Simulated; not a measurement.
# TaN (zincblende): one cell, many starting occupations (series 2), part 4 of 4

DFT+U has many self-consistent solutions. How far apart do the states of TaN (zincblende) lie when only the starting occupations change? Cell and atoms stay fixed. This structure was made by substitution into a known type, so it needn't be the compound's stable form.

DFT r²SCAN+U (U = 4 eV, J = 0.9 eV on Ta d), plane waves, PAW, no spin–orbit coupling unless a run says so. The steps go on from the part before.

## (6) Random orbitals: drawn by pairs, first filling

input.yaml reads:

```yaml
crystal:
  lattice:
    - [0.0, 2.49114377, 2.49114377]
    - [2.49114377, 0.0, 2.49114377]
    - [2.49114377, 2.49114377, 0.0]
  atoms:
    - { symbol: Ta, position: [0.0, 0.0, 0.0], spin: 2.0 }
    - { symbol: "N", position: [0.25, 0.25, 0.25] }
basis:
  ecutwfc: 500
  ecutrho_ratio: 4
kpoints:
  mp_grid: { grid: [7, 7, 7] }
hamiltonian:
  xc: r2scan
  hubbard:
    sites:
      - { site: 0, l: d, u: 4.0, j: 0.9, starting_ns: [{ spin: up, occupation_matrix: s0up }, { spin: down, occupation_matrix: s0down }] }
    occupation_matrices:
      s0up:
        matrix:
          - [0.25587, -0.41042, 0.0, 0.0, 0.0]
          - [-0.41042, 0.73413, 0.0, 0.0, 0.0]
          - [0.0, 0.0, 0.97, 0.0, 0.0]
          - [0.0, 0.0, 0.0, 0.02, 0.0]
          - [0.0, 0.0, 0.0, 0.0, 0.02]
      s0down:
        matrix:
          - [0.02, 0.0, 0.0, 0.0, 0.0]
          - [0.0, 0.02, 0.0, 0.0, 0.0]
          - [0.0, 0.0, 0.02, 0.0, 0.0]
          - [0.0, 0.0, 0.0, 0.02, 0.0]
          - [0.0, 0.0, 0.0, 0.0, 0.02]
    ns_hold: { iters: 5 }
scf:
  occupations: { method: gaussian, width: 0.05 }
  lower_state_search: "off"
  max_iter: 150
output:
  forces: true
  stress: true
  eigenvalues: true
  populations: true
  hubbard: { sites: [{ site: 0, l: d }] }
magnetization:
  spin_polarized: true
```

The typed matrices put 0.97 on the chosen orbitals and 0.02 on the others, and are held for 5 cycles.

Started as:

```
> dft run input.yaml --threads 2 --pin off --max-ram 3072MiB --backend cpu --events-out ev --progress --plain --runs-dir out
```

What it wrote:

```text
Warning: crystal.symmetry: narrowed to the stabiliser of the occupation matrices — unitary ops 24 → 2; lowered by the specified shell (site 0, l: d); largest admitted image defect 4.4e-16, smallest excluded 4.1e-1 — at a splitting's scale: the group the occupation matrices' own texture admits
Warning: RAYON_NUM_THREADS=2 ignored (pool sized by the plan → 2); use --threads N
Ta: projections on atomic orbitals take those of the free atom [Kr 4d10 4f14] 5s2 5p6 5d3 6s2, of charge +0.00 (hamiltonian.pseudopotentials.projection_atoms); the dataset's partial waves leave at most 6.0e-5 of an orbital's norm unspanned inside its sphere
N: projections on atomic orbitals take those of the free atom [He] 2s2 2p3, of charge +0.00 (hamiltonian.pseudopotentials.projection_atoms); the dataset's partial waves leave at most 9.3e-9 of an orbital's norm unspanned inside its sphere
Engine: dft, aarch64-unknown-linux-gnu
Pseudopotentials: kind: paw
Pseudopotential: Ta, paw, valence charge 13, recommended cutoff 500 eV (meta_gga), Ta.paw
Pseudopotential: N, paw, valence charge 5, recommended cutoff 500 eV (meta_gga), N.paw
Functional definition: r2SCAN
  parameter k0 = 0.174
  parameter k1 = 0.065
  parameter a1 = 4.9479
  exchange = r2scan_x(k0 = k0, k1 = k1, a1 = a1)
  correlation = r2scan_c
Crystal: 2 atoms, lattice volume = 30.919 Å³
Basis set: ecut = 500 eV, 749 PW (Γ), exchange–correlation on 108×108×108 points (64 copies of the dense FFT grid, shifted against one another)
Bands: 14, of which v1, the nominal top of the filled ones, is band 9 counted from 1 (8 counted from 0)
Symmetry: 2 space group operations
k-points: 100 of 343 (time reversal used)
Non-local potential: Ta, projectors of the file, l = 0: 3, l = 1: 2, l = 2: 2, l = 3: 1
Non-local potential: N, projectors of the file, l = 0: 2, l = 1: 2, l = 2: 1
PAW form: soft (Blöchl's): semilocal exchange-correlation on the pseudo side does not see the compensation charge
PAW frozen core: Ta, regenerated for the run's functional (the file was generated under x = pbe(κ = 0.804, μ = 0.2195149727645171), c = pbe(β = 0.06672455060314922))
PAW frozen core: N, regenerated for the run's functional (the file was generated under x = pbe(κ = 0.804, μ = 0.2195149727645171), c = pbe(β = 0.06672455060314922))
PAW one-centre angular grid: Ta, 590 points (default); XC on 160 Gauss nodes
PAW one-centre angular grid: N, 302 points (default); XC on 160 Gauss nodes
Initial density: superposition of atomic densities (chi_scale 0.1, normalization cell, long waves kept (reshape's long-wave potential 0.00 eV rms))
Starting moments: Σ|m| = 2 μB on 1 of 2 sites
Initial wavefunctions: pseudopotential atomic-orbital guess
Functional: x = r2scan, c = r2scan; τ floored in thin density (d = 2e-4 eV/Å³)
SCF iter   1: F=—  HF=-10325.112383 eV  |F-HF|=—  |Δ(HF+E_count)|=         —  Δρ=6.32e-2 (↑6.32e-2 ↓6.22e-2)  dr2=2.01e0  dr2_τ=1.31e-1  dr2_m=7.37e-1  M=1.080 μB ∫|m|=1.183 μB  β_m=0.30  ethr=3.10e-3  ⟨swp⟩=6.0  Hψ=14647  notcnv=0
preconditioner: auto → none  [metal: Δε(μ)=0.035 eV  Ē_g=11.294 eV  σ=0.050 eV  W_gap=0.38  n_scr=8 (ndim 8)  ℏωp=21.1 eV  f_vac=0.000  D(μ)=1.15/eV (n_scr^D=14)  sad-step TF]
SCF iter   2: F=—  HF=-10325.195905 eV  |F-HF|=—  |Δ(HF+E_count)|=   8.35e-2  Δρ=4.36e-2 (↑4.30e-2 ↓4.36e-2)  dr2=6.76e-1  dr2_τ=1.68e-2  dr2_m=3.76e-1  M=1.031 μB ∫|m|=1.155 μB  β_m=0.30  ethr=3.10e-3  ⟨swp⟩=2.5  Hψ=5705  notcnv=0  defer=149  κ⁻¹=1.0e0(r=1)
SCF iter   3: F=—  HF=-10325.327917 eV  |F-HF|=—  |Δ(HF+E_count)|=   1.32e-1  Δρ=2.95e-2 (↑2.81e-2 ↓2.95e-2)  dr2=8.57e-2  dr2_τ=1.09e-2  dr2_m=1.94e-1  M=0.985 μB ∫|m|=1.149 μB  β_m=0.30  ethr=3.10e-3  ⟨swp⟩=2.1  Hψ=4344  notcnv=0  defer=149  κ⁻¹=1.2e-2(r=2)
SCF iter   4: F=—  HF=-10325.429444 eV  |F-HF|=—  |Δ(HF+E_count)|=   1.02e-1  Δρ=1.99e-2 (↑1.99e-2 ↓1.88e-2)  dr2=5.44e-3  dr2_τ=2.56e-3  dr2_m=1.05e-1  M=0.957 μB ∫|m|=1.123 μB  β_m=0.30  ethr=4.76e-4  ⟨swp⟩=2.9  Hψ=6066  notcnv=0  defer=156  κ⁻¹=6.0e-4(r=3)
SCF iter   5: F=—  HF=-10325.465027 eV  |F-HF|=—  |Δ(HF+E_count)|=   3.56e-2  Δρ=1.44e-2 (↑1.44e-2 ↓1.36e-2)  dr2=1.15e-3  dr2_τ=1.16e-3  dr2_m=5.52e-2  M=0.947 μB ∫|m|=1.121 μB  β_m=0.30  ethr=3.02e-5  ⟨swp⟩=2.3  Hψ=4838  notcnv=0  defer=156  κ⁻¹=9.9e-5(r=4)
SCF iter   6: F=—  HF=-10325.485269 eV  |F-HF|=—  |Δ(HF+E_count)|=   2.02e-2  Δρ=1.01e-2 (↑1.01e-2 ↓1.01e-2)  dr2=5.46e-5  dr2_τ=5.94e-4  dr2_m=2.89e-2  M=0.942 μB ∫|m|=1.120 μB  β_m=0.30  ethr=6.39e-6  ⟨swp⟩=2.0  Hψ=4798  notcnv=0  defer=156  κ⁻¹=8.1e-6(r=5)
Mixer restart at iter 6: flushing history
SCF iter   7: F=-10326.544019 eV  HF=-10325.983060 eV  |F-HF|=5.61e-1  |Δ(HF+E_count)|=         —  Δρ=8.81e-3 (↑8.81e-3 ↓8.81e-3)  dr2=4.07e-3  dr2_τ=1.01e-3  dr2_m=2.10e-2  M=0.851 μB ∫|m|=1.035 μB  β_m=1.20  ethr=3.03e-7  ⟨swp⟩=3.9  Hψ=6814  notcnv=0  defer=156
Mixer restart at iter 7: flushing history
spin-set hold released at iteration 7 (site moments contracting): the magnetisation degrees of freedom join the quasi-Newton model from the next iteration; the mixer history was flushed
SCF iter   8: F=-10326.653930 eV  HF=-10326.296595 eV  |F-HF|=3.57e-1  |Δ(HF+E_count)|=   3.14e-1  Δρ=4.08e-3 (↑4.08e-3 ↓2.65e-3)  dr2=3.83e-3  dr2_τ=5.47e-4  dr2_m=1.95e-3  M=0.728 μB ∫|m|=0.921 μB  β_m=0.34  ethr=3.03e-7  ⟨swp⟩=3.7  Hψ=8184  notcnv=0  defer=162  κ⁻¹=1.0e0(r=1)
[... 31 lines left out ...]
SCF iter  40: F=-10326.949891 eV  HF=-10326.949574 eV  |F-HF|=3.17e-4  |Δ(HF+E_count)|=   5.81e-5  Δρ=6.82e-4 (↑6.82e-4 ↓3.28e-4)  dr2=1.15e-4  dr2_τ=4.84e-6  dr2_m=3.30e-5  M=0.623 μB ∫|m|=0.800 μB  ethr=3.03e-7  ⟨swp⟩=5.4  Hψ=15198  notcnv=0
Mixer restart at iter 40: flushing history
iteration 40: the SCF's residuals had fallen too slowly under its mixing. It goes on by minimising its free energy, and can end on another state than longer mixing would; under `scf.algorithm: density_mixing` no SCF does so, but by `scf.convergence.dm_fallback`
SCF iter  41: F=-10326.965477 eV  HF=-10326.965620 eV  |F-HF|=1.43e-4  |Δ(HF+E_count)|=   1.60e-2  Δρ=1.19e-3 (↑1.19e-3 ↓5.96e-4)  dr2=6.24e-4  dr2_τ=4.98e-5  dr2_m=1.17e-4  M=0.833 μB ∫|m|=0.923 μB  ethr=3.03e-7  ⟨swp⟩=4.6  Hψ=23686  notcnv=0
SCF iter  42: F=-10326.966760 eV  HF=-10326.966812 eV  |F-HF|=5.13e-5  |Δ(HF+E_count)|=   1.19e-3  Δρ=3.32e-4 (↑3.32e-4 ↓2.27e-4)  dr2=7.68e-5  dr2_τ=7.68e-6  dr2_m=6.19e-6  M=0.847 μB ∫|m|=0.933 μB  ethr=3.03e-7  ⟨swp⟩=3.8  Hψ=15973  notcnv=0
SCF iter  43: F=-10326.966881 eV  HF=-10326.966880 eV  |F-HF|=4.24e-7  |Δ(HF+E_count)|=   6.87e-5  Δρ=5.30e-5 (↑5.30e-5 ↓4.98e-5)  dr2=1.17e-6  dr2_τ=1.44e-7  dr2_m=3.73e-7  M=0.848 μB ∫|m|=0.932 μB  ethr=3.03e-7  ⟨swp⟩=3.7  Hψ=13032  notcnv=0
SCF iter  44: F=-10326.966897 eV  HF=-10326.966897 eV  |F-HF|=6.60e-8  |Δ(HF+E_count)|=   1.63e-5  Δρ=2.26e-5 (↑2.05e-5 ↓2.26e-5)  dr2=2.60e-7  dr2_τ=1.68e-8  dr2_m=3.15e-8  M=0.848 μB ∫|m|=0.933 μB  ethr=6.52e-9  ⟨swp⟩=3.0  Hψ=13029  notcnv=0
SCF iter  45: F=-10326.966899 eV  HF=-10326.966899 eV  |F-HF|=4.58e-9  |Δ(HF+E_count)|=   2.57e-6  Δρ=8.82e-6 (↑8.82e-6 ↓7.78e-6)  dr2=3.19e-8  dr2_τ=4.29e-9  dr2_m=6.15e-9  M=0.849 μB ∫|m|=0.933 μB  ethr=5.56e-10  ⟨swp⟩=4.5  Hψ=14825  notcnv=0
SCF iter  46: F=-10326.966900 eV  HF=-10326.966900 eV  |F-HF|=2.64e-10  |Δ(HF+E_count)|=   2.50e-7  Δρ=2.99e-6 (↑2.67e-6 ↓2.99e-6)  dr2=4.32e-9  dr2_τ=5.00e-10  dr2_m=8.83e-10  M=0.849 μB ∫|m|=0.933 μB  ethr=1.77e-10  ⟨swp⟩=3.1  Hψ=11660  notcnv=0
SCF iter  47: F=-10326.966900 eV  HF=-10326.966900 eV  |F-HF|=6.17e-10  |Δ(HF+E_count)|=   2.74e-8  Δρ=1.45e-6 (↑1.45e-6 ↓1.22e-6)  dr2=1.24e-9  dr2_τ=5.94e-11  dr2_m=1.10e-10  M=0.849 μB ∫|m|=0.933 μB  ethr=2.40e-11  ⟨swp⟩=1.7  Hψ=9635  notcnv=0
SCF iter  48: F=-10326.966900 eV  HF=-10326.966900 eV  |F-HF|=6.11e-10  |Δ(HF+E_count)|=  1.82e-12  Δρ=1.46e-6 (↑1.46e-6 ↓1.22e-6)  dr2=1.24e-9  dr2_τ=5.94e-11  dr2_m=1.10e-10  M=0.849 μB ∫|m|=0.933 μB  ethr=6.91e-12  ⟨swp⟩=1.0  Hψ=9739  notcnv=0
WARN: hamiltonian.hubbard: on 1 of 2 specified blocks the occupation matrix of this SCF's result fails the test of the specified filling. At site 0 ↑ (sites count from 0 in the list of atoms of the cell that this SCF solves) the least filled combination of the orbitals specified full has occupation 0.402, and the fullest combination of the orbitals specified empty has occupation 0.786; the filling counts as kept where the first is at least 0.75 and exceeds the second by more than 0.25. The state of this SCF's result may not hold the specified filling, though these bounds can also misjudge a state that does. This warning does not say which state is lower in energy, or whether the specified filling is a self-consistent state at all; see hamiltonian.hubbard.sites[].starting_ns, Limitations, and scf.initial_density.shell_occupations in the input reference
SCF 1 converged in 48 iterations: F = -10326.966900 eV  dr2 = 1.24e-9
SCF converged after 48 iterations
Stability not told: the SCF's own minimisation came to no verdict on its close; the lowest value that the minimisation read is 2.8e-2 (residual 5.7e-4): no lower mode is shown, and none is ruled out
Magnetization: 0.8487 μB (9.4243 up, 8.5757 down)
Absolute magnetization: 0.9353 μB (∫|ρ↑−ρ↓|, with the PAW one-centre terms)
Spin contamination: 0.0724 ħ² per cell (⟨S²⟩ above its minimum at these occupations)
Per-site moments (μB) at R_I (Å): [(0.4349185346133183, 0.8899249380859772), (-0.012215995419316677, 0.8899249380859772)]
Free energy (F): -10326.966900 eV
Harris-Foulkes:  -10326.966900 eV  (|F-HF|=6.11e-10)
Internal energy: -10326.965378 eV  (E = F + TS)
E sigma→0 (E₀):  -10326.966139 eV
Entropy (-TS):   -0.001522 eV (-0.761 meV/atom)
Fermi energy:    13.782602 eV
--- Per-component energies (eV) ---
  E_band       = -184.483373
  E_kinetic    = 492.913360
  E_local      = -953.160745  (includes V_loc(G=0)·N_el)
  E_nonlocal   = 58.369815
  E_hartree    = 321.843678
  E_xc         = -261.996052
  E_vxc        = -303.611185  (∫ρ·V_xc dr)
  E_hubbard    = 2.756799  (on-site DFT+U / exact-exchange correction)
  E_vhub       = 0.092779  (the Hubbard potential's part of the band-sum identity)
  E_paw        = -8550.905218  (= ΣΔE_a)
  E_vpaw       = -138.745157  (= ΣTr[D̂ρ^β])
  E_aug_tail   = 0.000106  (compensation charges beyond the density's cutoff)
  E_vtau       = 15.970441  (kinetic-family band-sum trace: ∫τ·v_τ [+ j·A + Jᵃ·Aᵃ] dr)
  E_ewald      = -1436.001276
  E_core_change = -0.785845  (= ΣΔE_core)
  E_smearing   = -0.001522  (= −TS)
  E_closure    = 0.000000  (closes the sum)
  Σ components = -10326.966900   (vs F -10326.966900, Δ=0.00e0)
--- DFT+U+J on-site energies (Liechtenstein; fll double counting; per corrected site; eV) ---
  site 0 (l=d): U=4.0000  J=0.9000  Tr N=3.4973  E_int=18.873054  E_dc=16.116256  E_U=2.756799
--- Specified on-site occupations, and those of the state reported ---
  electrons in the specified blocks: 2.1000 specified, 3.4973 found
  site 0 (l=d) ↑: largest change of an orbital's occupation 0.8012; electrons 2.0000 specified, 2.1872 found; spectral distance 0.7494
  site 0 (l=d) ↓: largest change of an orbital's occupation 0.3429; electrons 0.1000 specified, 1.3101 found; spectral distance 0.6007
--- Forces (eV/Å), atoms counted from 1 ---
  atom   1  Ta     0.00000000     0.00000551     0.00000000
  atom   2  N      0.00000000    -0.00000540     0.00000000
  max |Σ_I F_I| component: 1.13e-7 eV/Å
--- Stress (GPa, compression-positive) ---
      -18.957431       0.000000      -0.000004
        0.000000     -18.000605       0.000000
       -0.000001       0.000000     -18.357842
  P = ⅓ Tr σ = -18.4386 GPa (-184.386 kbar)
--- Band table (eV; the first three rows and the last of 200) ---
  k-point 0 ↑: bands = ["-57.5237", "-23.4173", "-23.3182", "-23.2936", "-3.4933", "7.5719", "7.6768", "8.2898", "12.1040", "12.5676", "15.0740", "19.0269", "19.1512", "19.9776"]
  k-point 1 ↑: bands = ["-57.5215", "-23.4418", "-23.3416", "-23.3078", "-3.3001", "7.3587", "7.7357", "8.2809", "12.0300", "13.5755", "14.9057", "18.6990", "19.1582", "19.9826"]
  k-point 2 ↑: bands = ["-57.5152", "-23.5223", "-23.3804", "-23.3262", "-2.8754", "7.0857", "7.8716", "8.4518", "12.2266", "14.8348", "15.1485", "17.8467", "18.6808", "19.5577"]
  k-point 99 ↓: bands = ["-57.1386", "-23.4454", "-22.7013", "-22.6141", "-2.2273", "7.1238", "9.3133", "9.4374", "12.1106", "15.2892", "16.8811", "17.6878", "19.2328", "23.0043"]
Occupation matrices written to <dir>
--- Löwdin populations: 2 sites ---
  site symbol       q [e]    m [muB]
     0     Ta     12.0095     0.8951
     1      N      5.8571    -0.0431
  spilling = 0.007406 (of n_electrons = 18.000000)
--- Occupation matrices: 1 shell (run DFT+U table (all-electron-ortho-atomic); ε = 4.58e-3) ---
  Ta0 d_5D: site group Td (-43m)
  Ta0 d_5D up     Tr n = 2.1872  λ = 0.159 0.314 0.405 0.422 0.887  [x2-y2 0.70 (E 1.00) E(1.00) | xz 1.00 (T2 1.00) T2(1.00) | xy 1.00 (T2 1.00) T2(1.00) | yz 1.00 (T2 1.00) T2(1.00) | z2 0.70 (E 1.00) E(1.00)]
  Ta0 d_5D dn     Tr n = 1.3101  λ = 0.091 0.152 0.344 0.361 0.363  [z2 0.70 (E 1.00) E(1.00) | x2-y2 0.70 (E 1.00) E(1.00) | xz 1.00 (T2 1.00) T2(1.00) | 2× yz 0.50 (T2 1.00) T2(1.00)]
  specified occupation → Ta0 d_5D up: matrix, ‖Δ‖_F = 1.2179, Tr Δ = -0.1872, displaced = 1.2485, d_λ = 0.7494; orbital distance = 1.2858
  specified occupation → Ta0 d_5D dn: matrix, ‖Δ‖_F = 0.6007, Tr Δ = -1.2101, displaced = 0.6050, d_λ = 0.6007; orbital distance = 0.0000
  Tr n, λ and their labels are of the run-group-symmetrised matrices; stabiliser: 4 of 48 elements of G0×{1,Θ} (closed), max defect 6.4e-5 at τ = 9.7e-4
```

Wall time 3.1 min (2 threads of Arm Neoverse N1, shared host); peak memory 0.66 GiB.

It ends with no gap, pressure -18.4 GPa, moments in spheres Ta 0.43 μB, largest force component 0.00 eV/Å, 2 symmetry operations imposed. The program reports that the typed filling wasn't kept.

How the shells are filled (orbitals counted by the eigenvalues of the occupation matrices):

```tsv
shell	channel	electrons	over 0.8	0.2 to 0.8	under 0.2
Ta 5d (atom 1)	up	2.19	1	3	1
Ta 5d (atom 1)	down	1.31	0	3	2
```

## (7) Results

This closing draws on all 4 parts.

Energies count from the lowest free state and have the smearing extrapolated to zero.

| start | energy (meV/atom) | gap (eV) | pressure (GPa) | largest moment (μB) | SCF cycles | time |
| --- | --- | --- | --- | --- | --- | --- |
| random orbitals: single harmonics, first filling | 0.0 | metal | -18.4 | 0.43 | 47 | 77 s |
| random orbitals: fully mixed, first filling (earlier series) | 0.0 | metal | -18.4 | 0.43 | 53 | 7 min |
| random orbitals: drawn by pairs, first filling | 0.0 | metal | -18.4 | 0.43 | 48 | 3.1 min |
| random orbitals: fully mixed, first filling | 0.0 | metal | -18.4 | 0.43 | 52 | 4.1 min |
| random orbitals: fully mixed, one electron fewer | 4.1 | metal | -19.7 | 0.37 | 37 | 2.5 min |
| random orbitals: single harmonics, second filling | 50.6 | metal | -27.2 | 0.00 | 51 | 54 s |

The 6 free runs end at 3 energies more than 1 meV/atom apart (states closer than that can still differ), spread over 51 meV/atom; the lowest came from «random orbitals: single harmonics, first filling» and 3 more starts. The lowest state found need not be the ground state, and the geometry wasn't relaxed for any of them. Spin–orbit coupling is left out.
